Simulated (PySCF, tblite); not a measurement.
**C₄H₆BrF₂O radical: geometry, infrared bands and EPR parameters**

Aim: predict the infrared bands and EPR parameters of C₄H₆BrF₂O radical (`COC[C](Br)C(F)F`).

Programs: tblite 0.8.0 and PySCF 2.14.0, with density-fitted response routines of our own. Each step states its level of theory. These are calculated values for one molecule in the gas phase, unless marked as measured. Atoms count from 0, in the outputs and in this text.

**1. The molecule as given**

14 atoms, charge 0, multiplicity 2; geometry from: force field or distance geometry start.

Bonds of the start (Å): C0–O1 1.39, O1–C2 1.39, C2–C3 1.50, C3–Br4 1.97, C3–C5 1.51, C5–F6 1.39, C5–F7 1.40, C0–H8 1.10, C0–H9 1.13, C0–H10 1.11, C2–H11 1.12, C2–H12 1.10, C5–H13 1.09.

**2. Relaxing the molecule with GFN2-xTB**

What the job is given:

```
{"job": {"kind": "relax", "xc": "GFN2-xTB", "basis": "xTB"}, "charge": 0, "multiplicity": 2}
C      2.469200     0.146300     0.465200
O      1.189900     0.322400     0.986500
C      0.169500     0.077500     0.072000
C     -1.111800     0.318700     0.812700
Br    -1.072000    -0.986100     2.292900
C     -2.363400    -0.012400     0.033800
F     -2.474600     0.748800    -1.121100
F     -3.441900     0.394500     0.827900
H      2.711400     0.800500    -0.380900
H      3.168700     0.410900     1.306600
H      2.612900    -0.908100     0.162300
H      0.303100    -0.977700    -0.263100
H      0.292900     0.749000    -0.787300
H     -2.454800    -1.084800    -0.149400
```

Started as:

```console
$ OMP_NUM_THREADS=1 python probes_run.py task.json out
```

One launch serves the whole session: the jobs run in the order shown.

**Question.** This job is followed by: GFN2-xTB harmonic vibrations, gas phase; UKS B3LYP, def2-TZVP-core on Br, pcH-1 on C F H O, non-relativistic, mean-field spin-orbit, GIAO. What will the session give for the following? strongest single infrared mode (GFN2-xTB); zero-point energy (GFN2-xTB); g(iso) (B3LYP); ⟨S²⟩; largest a(iso) (averaged by class); surface potential, least and greatest.

**Answer**, as computed:

| quantity | value |
| --- | --- |
| strongest single infrared mode (GFN2-xTB) | 918 cm⁻¹, 180 km/mol |
| zero-point energy (GFN2-xTB) | 58.9 kcal/mol |
| g(iso) (B3LYP) | 2.01674 |
| ⟨S²⟩ | 0.755 (exact 0.75) |
| largest a(iso) (averaged by class) | 19F on F6, F7, 112.8 MHz |
| surface potential, least and greatest | -1.12 V and 1.12 V |

What this shows: The optimisation took 110 steps and gained 0.797 eV; among the close pairs (by a distance rule), C3–Br4 changed most, from 1.974 to 1.842 Å. All 36 modes are real, so the xTB geometry is a minimum. The strongest single mode, at 918 cm⁻¹, moves mainly C5. GFN2-xTB is a fitted tight-binding method: band positions and strengths are rough. Its intensities can rank the bands wrongly. Most of the unpaired spin sits on C3 (0.86 e). The isotropic g lies 14.4 ppt above the free-electron value. The hyperfine terms hold no scalar relativity, which the heavier nuclei need.

Wall times with 14 atoms in the input: PySCF, 3.8 min, on one thread of Arm Neoverse V2. Time covers all that its run computed. The hosts were shared with other jobs, which can slow a run.
